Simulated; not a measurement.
# CH6AlBSi: harmonic frequencies at the relaxed geometry from a Python script

At which frequencies does CH6AlBSi vibrate? Aim: harmonic frequencies at the relaxed geometry, for CH6AlBSi, run from a script. SMILES: [BH]1C[SiH2][AlH]1.

Program: an electronic-structure code, driven from Python. Level of theory: PBE/cc-pVDZ. These are calculated values, not measurements.

### Step 1. The system

Bond lengths: B1–C2 1.571 Å, C2–Si3 1.874 Å, B1–Al4 2.091 Å, Si3–Al4 2.273 Å, B1–H5 1.197 Å, C2–H6 1.108 Å, C2–H7 1.138 Å, Si3–H8 1.509 Å, Si3–H9 1.449 Å, Al4–H10 1.592 Å. Angles (14 of 18 angles, heavy atoms first): B1–C2–Si3 107.3°, C2–B1–Al4 93.4°, C2–Si3–Al4 80.2°, B1–Al4–Si3 79.0°, B1–C2–H6 110.3°, B1–C2–H7 107.4°, Si3–C2–H6 110.3°, Si3–C2–H7 111.2°, C2–B1–H5 137.0°, Al4–B1–H5 129.4°, C2–Si3–H8 109.3°, C2–Si3–H9 110.6°, Al4–Si3–H8 111.5°, Al4–Si3–H9 118.1°.

No structure file is read: the coordinates are typed or built in the script.

### Step 2. The script

Contents of ch6albsi_freq.py:

```python
# -*- coding: utf-8 -*-
import itertools

import dft as az
from ase import Atoms
from ase.data import atomic_numbers, covalent_radii
from ase.thermochemistry import IdealGasThermo
import numpy as np

GEOMETRY = """
B     0.38890    1.36550    0.30350
C     0.36200   -0.04170    1.00140
Si   -0.33390   -1.26460   -0.23690
Al   -0.38850    0.62970   -1.49280
H     0.65220    2.49090    0.61350
H    -0.27310   -0.00920    1.90820
H     1.43380   -0.30380    1.28070
H     0.76360   -2.19650   -0.68930
H    -1.59220   -1.80830    0.23370
H    -0.92970    1.08680   -2.91900
"""

molecule = az.Crystal.molecule()
for line in GEOMETRY.strip().splitlines():
    symbol, *xyz = line.split()
    molecule = molecule.atom(symbol, [float(v) for v in xyz])

calc = (
    molecule.calculation()
    .basis(gaussian="cc-pVDZ")
    .functional("pbe")
)
symbols = [site.symbol for site in molecule.cartesian_sites]
start = np.array([site.position_ang for site in molecule.cartesian_sites], dtype=float)
def progress(event):
    if event["event"] == "relax_step":
        row = event["data"]
        print(f"step {row['step']:3d}  E = {row['lagrangian_ev']:.6f} eV  largest force component {row['allowed_force_max_ev_ang']:.4f} eV/A")


data = calc.relax(force_tolerance=0.003, max_steps=100).session().plan().execute(on_event=progress).report
end = np.array(data["positions_ang"])

radius = [covalent_radii[atomic_numbers[s]] for s in symbols]
span = lambda where, i, j: np.linalg.norm(where[i] - where[j])
bonded = [(i, j) for i, j in itertools.combinations(range(len(symbols)), 2) if min(span(start, i, j), span(end, i, j)) < 1.2 * (radius[i] + radius[j])]
print("pair        before    after (A)")
for i, j in bonded:
    print(f"{symbols[i]}{i}-{symbols[j]}{j}".ljust(10), f"{span(start, i, j):8.4f} {span(end, i, j):8.4f}")

minimum = az.Crystal.molecule()
for symbol, place in zip(symbols, end):
    minimum = minimum.atom(symbol, place.tolist())
vibrating = minimum.calculation()
vibrating = vibrating.basis(gaussian="cc-pVDZ")
vibrating = vibrating.functional("pbe")
vibrating = vibrating.phonons(temperatures=(298.15, 498.15, 100))
vib = vibrating.run(threads=1, pin="off").report["vibrations"]
sums = vib["harmonic_sums"]
modes = [m["omega_inv_cm"] for m in sums["modes_at_gamma"] if m["rigid_motion"] == "no"]
for number, w in enumerate(modes, start=1):
    print(f"mode {number:2d} {w:9.1f} 1/cm {w / 8065.544 * 1000:8.2f} meV")
print("imaginary modes:", sum(w < 0 for w in modes), " zero-point energy:", round(sums["zero_point_energy_ev"], 4), "eV")
gas = IdealGasThermo(vib_energies=[w / 8065.544 for w in modes if w > 0], geometry="linear" if len(modes) == 3 * len(symbols) - 5 else "nonlinear",
                     atoms=Atoms(symbols, positions=end), symmetrynumber=1, spin=0.0)
print(f"H(298 K) - E = {gas.get_enthalpy(298.15, verbose=False):.4f} eV")
print(f"S(298 K, 1 bar) = {96485.33 * gas.get_entropy(298.15, 1e5, verbose=False):.1f} J/(mol K) with symmetry number 1")
```

### Step 3. What the engine is handed

The package turns the script's settings into the engine's input (first run):

```yaml
crystal:
  periodic: [false, false, false]
  atoms:
    - { symbol: B, position_ang: [0.3889, 1.3655, 0.3035] }
    - { symbol: C, position_ang: [0.362, -0.0417, 1.0014] }
    - { symbol: Si, position_ang: [-0.3339, -1.2646, -0.2369] }
    - { symbol: Al, position_ang: [-0.3885, 0.6297, -1.4928] }
    - { symbol: H, position_ang: [0.6522, 2.4909, 0.6135] }
    - { symbol: H, position_ang: [-0.2731, -0.0092, 1.9082] }
    - { symbol: H, position_ang: [1.4338, -0.3038, 1.2807] }
    - { symbol: H, position_ang: [0.7636, -2.1965, -0.6893] }
    - { symbol: H, position_ang: [-1.5922, -1.8083, 0.2337] }
    - { symbol: H, position_ang: [-0.9297, 1.0868, -2.919] }
basis:
  gaussian:
    orbitals: cc-pVDZ
hamiltonian:
  xc: pbe
relax:
  f_tol: 0.003
  max_steps: 100
```

### Step 4. Running it

Launch:

```bash
> python ch6albsi_freq.py
```

Output:

```text
step   1  E = -16272.034291 eV  largest force component 2.0144 eV/A
step   2  E = -16272.637451 eV  largest force component 0.7411 eV/A
step   3  E = -16272.694422 eV  largest force component 0.1350 eV/A
step   4  E = -16272.696998 eV  largest force component 0.0998 eV/A
step   5  E = -16272.698622 eV  largest force component 0.0346 eV/A
step   6  E = -16272.702519 eV  largest force component 0.0618 eV/A
step   7  E = -16272.707602 eV  largest force component 0.1103 eV/A
step   8  E = -16272.738426 eV  largest force component 0.4402 eV/A
step   9  E = -16272.740420 eV  largest force component 1.0047 eV/A
step  10  E = -16272.781471 eV  largest force component 0.6583 eV/A
step  11  E = -16272.804794 eV  largest force component 0.4769 eV/A
step  12  E = -16272.848911 eV  largest force component 0.3007 eV/A
step  13  E = -16272.870156 eV  largest force component 0.3568 eV/A
step  14  E = -16272.890641 eV  largest force component 0.5709 eV/A
step  15  E = -16272.917827 eV  largest force component 0.4480 eV/A
step  16  E = -16272.958798 eV  largest force component 0.3364 eV/A
step  17  E = -16272.979218 eV  largest force component 0.2844 eV/A
step  18  E = -16273.005778 eV  largest force component 0.3524 eV/A
step  19  E = -16273.063611 eV  largest force component 0.5520 eV/A
step  20  E = -16273.124192 eV  largest force component 0.6617 eV/A
step  21  E = -16273.170543 eV  largest force component 0.5771 eV/A
step  22  E = -16273.201504 eV  largest force component 0.3456 eV/A
step  23  E = -16273.184875 eV  largest force component 0.4512 eV/A
step  24  E = -16273.218338 eV  largest force component 0.0699 eV/A
step  25  E = -16273.217650 eV  largest force component 0.0978 eV/A
step  26  E = -16273.219322 eV  largest force component 0.0341 eV/A
step  27  E = -16273.219522 eV  largest force component 0.0187 eV/A
step  28  E = -16273.219503 eV  largest force component 0.0237 eV/A
step  29  E = -16273.219552 eV  largest force component 0.0044 eV/A
step  30  E = -16273.219574 eV  largest force component 0.0038 eV/A
step  31  E = -16273.219475 eV  largest force component 0.0187 eV/A
step  32  E = -16273.219586 eV  largest force component 0.0028 eV/A
pair        before    after (A)
B0-C1        1.5710   1.5455
B0-Si2       2.7806   2.2000
B0-Al3       2.0910   2.0045
B0-H4        1.1966   1.2439
C1-Si2       1.8743   1.9724
C1-H5        1.1076   1.1046
C1-H6        1.1382   1.1031
Si2-Al3      2.2735   2.5586
Si2-H7       1.5092   1.5111
Si2-H8       1.4493   1.5067
Al3-H9       1.5924   1.5992
mode  1     139.4 1/cm    17.28 meV
mode  2     239.4 1/cm    29.68 meV
mode  3     311.4 1/cm    38.61 meV
mode  4     369.7 1/cm    45.84 meV
mode  5     403.9 1/cm    50.08 meV
mode  6     447.6 1/cm    55.50 meV
mode  7     458.8 1/cm    56.88 meV
mode  8     531.2 1/cm    65.86 meV
mode  9     569.8 1/cm    70.64 meV
mode 10     612.9 1/cm    76.00 meV
mode 11     710.6 1/cm    88.10 meV
mode 12     738.6 1/cm    91.58 meV
mode 13     832.2 1/cm   103.18 meV
mode 14     869.0 1/cm   107.74 meV
mode 15     882.0 1/cm   109.35 meV
mode 16     983.7 1/cm   121.96 meV
mode 17    1105.9 1/cm   137.12 meV
mode 18    1357.7 1/cm   168.33 meV
mode 19    1862.9 1/cm   230.97 meV
mode 20    2118.6 1/cm   262.67 meV
mode 21    2151.1 1/cm   266.70 meV
mode 22    2353.7 1/cm   291.82 meV
mode 23    3040.9 1/cm   377.02 meV
mode 24    3120.3 1/cm   386.87 meV
imaginary modes: 0  zero-point energy: 1.6249 eV
H(298 K) - E = 1.8294 eV
S(298 K, 1 bar) = 324.0 J/(mol K) with symmetry number 1
```

Wall time 4 min (1 thread of Arm Neoverse V1, shared host); peak memory 0.27 GiB.

### Step 5. Inputs of later runs

The engine's inputs for the other runs:

Run 2, against run 1:

```diff
@@ -4,10 +4,10 @@
-    - { symbol: B, position_ang: [0.3889, 1.3655, 0.3035] }
-    - { symbol: C, position_ang: [0.362, -0.0417, 1.0014] }
-    - { symbol: Si, position_ang: [-0.3339, -1.2646, -0.2369] }
-    - { symbol: Al, position_ang: [-0.3885, 0.6297, -1.4928] }
-    - { symbol: H, position_ang: [0.6522, 2.4909, 0.6135] }
-    - { symbol: H, position_ang: [-0.2731, -0.0092, 1.9082] }
-    - { symbol: H, position_ang: [1.4338, -0.3038, 1.2807] }
-    - { symbol: H, position_ang: [0.7636, -2.1965, -0.6893] }
-    - { symbol: H, position_ang: [-1.5922, -1.8083, 0.2337] }
-    - { symbol: H, position_ang: [-0.9297, 1.0868, -2.919] }
+    - { symbol: B, position_ang: [0.3960393751026577, 1.0630727693892073, 0.15343090879151647] }
+    - { symbol: C, position_ang: [0.8291610837845703, -0.04163312911342181, 1.143712527724917] }
+    - { symbol: Si, position_ang: [-0.4662342190676535, -0.9524138577332494, -0.03222227046587103] }
+    - { symbol: Al, position_ang: [-0.14797171587447294, 0.8994698700543562, -1.7688497653394673] }
+    - { symbol: H, position_ang: [-0.619234103088385, 1.7300007301621625, 0.42124967902131794] }
+    - { symbol: H, position_ang: [0.4832958798771015, 0.022714473930283106, 2.1907842403819306] }
+    - { symbol: H, position_ang: [1.8167861661918034, -0.523610421279836, 1.0481200525404475] }
+    - { symbol: H, position_ang: [0.2890480777518094, -2.089964691191306, -0.6795242225925479] }
+    - { symbol: H, position_ang: [-1.6909632916880337, -1.4295991385659375, 0.7042667356097974] }
+    - { symbol: H, position_ang: [-0.8068272529893977, 1.2707633943477439, -3.17796788567204] }
@@ -19,3 +19,5 @@
-relax:
-  f_tol: 0.003
-  max_steps: 100
+phonons:
+  temperatures:
+    t_min: 298.15
+    t_max: 498.15
+    t_step: 100.0
```

### Step 6. Run by run

The 2 runs, in the order started:

```tsv
run	kind of run	energy from run 2 (eV)	SCF cycles in all	CPU time (s)
1	relaxation	0.0000	253	120
2	phonons	0.0000	379	120
```

### Step 7. How the relaxation of run 1 went

The steps of the relaxation:

```
step  E - E(step 1) (eV)  largest force component (eV/Å)
   1              0.0000                          2.0144
   2             -0.6032                          0.7411
   3             -0.6601                          0.1350
   4             -0.6627                          0.0998
   5             -0.6643                          0.0346
   6             -0.6682                          0.0618
   7             -0.6733                          0.1103
   8             -0.7041                          0.4402
   9             -0.7061                          1.0047
  10             -0.7472                          0.6583
  11             -0.7705                          0.4769
  12             -0.8146                          0.3007
  13             -0.8359                          0.3568
  14             -0.8564                          0.5709
  15             -0.8835                          0.4480
  16             -0.9245                          0.3364
  17             -0.9449                          0.2844
  18             -0.9715                          0.3524
  19             -1.0293                          0.5520
  20             -1.0899                          0.6617
  21             -1.1363                          0.5771
  22             -1.1672                          0.3456
  23             -1.1506                          0.4512
  24             -1.1840                          0.0699
  25             -1.1834                          0.0978
  26             -1.1850                          0.0341
  27             -1.1852                          0.0187
  28             -1.1852                          0.0237
  29             -1.1853                          0.0044
  30             -1.1853                          0.0038
  31             -1.1852                          0.0187
  32             -1.1853                          0.0028
```

Step 1 is the start. Steps 23, 25, 28, 31 were tried and not accepted.

Before: Bond lengths: B1–C2 1.571 Å, C2–Si3 1.874 Å, B1–Al4 2.091 Å, Si3–Al4 2.273 Å, B1–H5 1.197 Å, C2–H6 1.108 Å, C2–H7 1.138 Å, Si3–H8 1.509 Å, Si3–H9 1.449 Å, Al4–H10 1.592 Å. Angles (14 of 18 angles, heavy atoms first): B1–C2–Si3 107.3°, C2–B1–Al4 93.4°, C2–Si3–Al4 80.2°, B1–Al4–Si3 79.0°, B1–C2–H6 110.3°, B1–C2–H7 107.4°, Si3–C2–H6 110.3°, Si3–C2–H7 111.2°, C2–B1–H5 137.0°, Al4–B1–H5 129.4°, C2–Si3–H8 109.3°, C2–Si3–H9 110.6°, Al4–Si3–H8 111.5°, Al4–Si3–H9 118.1°.

After: Bond lengths: B1–C2 1.546 Å, B1–Si3 2.200 Å, C2–Si3 1.972 Å, B1–Al4 2.004 Å, Si3–Al4 2.559 Å, B1–H5 1.244 Å, C2–H6 1.105 Å, C2–H7 1.103 Å, Si3–H8 1.511 Å, Si3–H9 1.507 Å, Al4–H10 1.599 Å. Angles (14 of 25 angles, heavy atoms first): B1–C2–Si3 76.3°, C2–B1–Si3 60.6°, C2–B1–Al4 129.2°, Si3–B1–Al4 74.8°, B1–Si3–C2 43.1°, B1–Si3–Al4 49.1°, C2–Si3–Al4 89.4°, B1–Al4–Si3 56.1°, B1–C2–H6 118.6°, B1–C2–H7 120.5°, Si3–C2–H6 112.7°, Si3–C2–H7 109.5°, C2–B1–H5 118.3°, Si3–B1–H5 100.9°.

### Step 8. Vibrations

Frequencies (cm⁻¹; negative: imaginary): 139, 239, 311, 370, 404, 448, 459, 531, 570, 613, 711, 739, 832, 869, 882, 984, 1106, 1358, 1863, 2119, 2151, 2354, 3041, 3120.

### Step 9. Results

```
                             quantity        value
                        runs compared            2
     moves of the relaxation of run 1           27
               energy gained in run 1     1.185 eV
last largest force component of run 1  0.0028 eV/Å
                    highest frequency    3120 cm⁻¹
                      imaginary modes            0
                    zero-point energy     1.625 eV
```

What this shows: Run 1: The relaxation took 27 moves; the largest shift is 1.494 Å, of atom 5 (H). So large a move can change the bonding: the results belong to the relaxed structure. All frequencies are real, so the geometry is a minimum. Harmonic values run a few per cent above measured fundamentals as a rule. What to keep in mind:
- Total energies depend on the basis set; only differences at equal settings carry meaning.
- The frequencies are harmonic and unscaled, in a modest basis.
- The entropy takes a symmetry number of 1; a symmetric molecule's is lower by R ln(sigma).
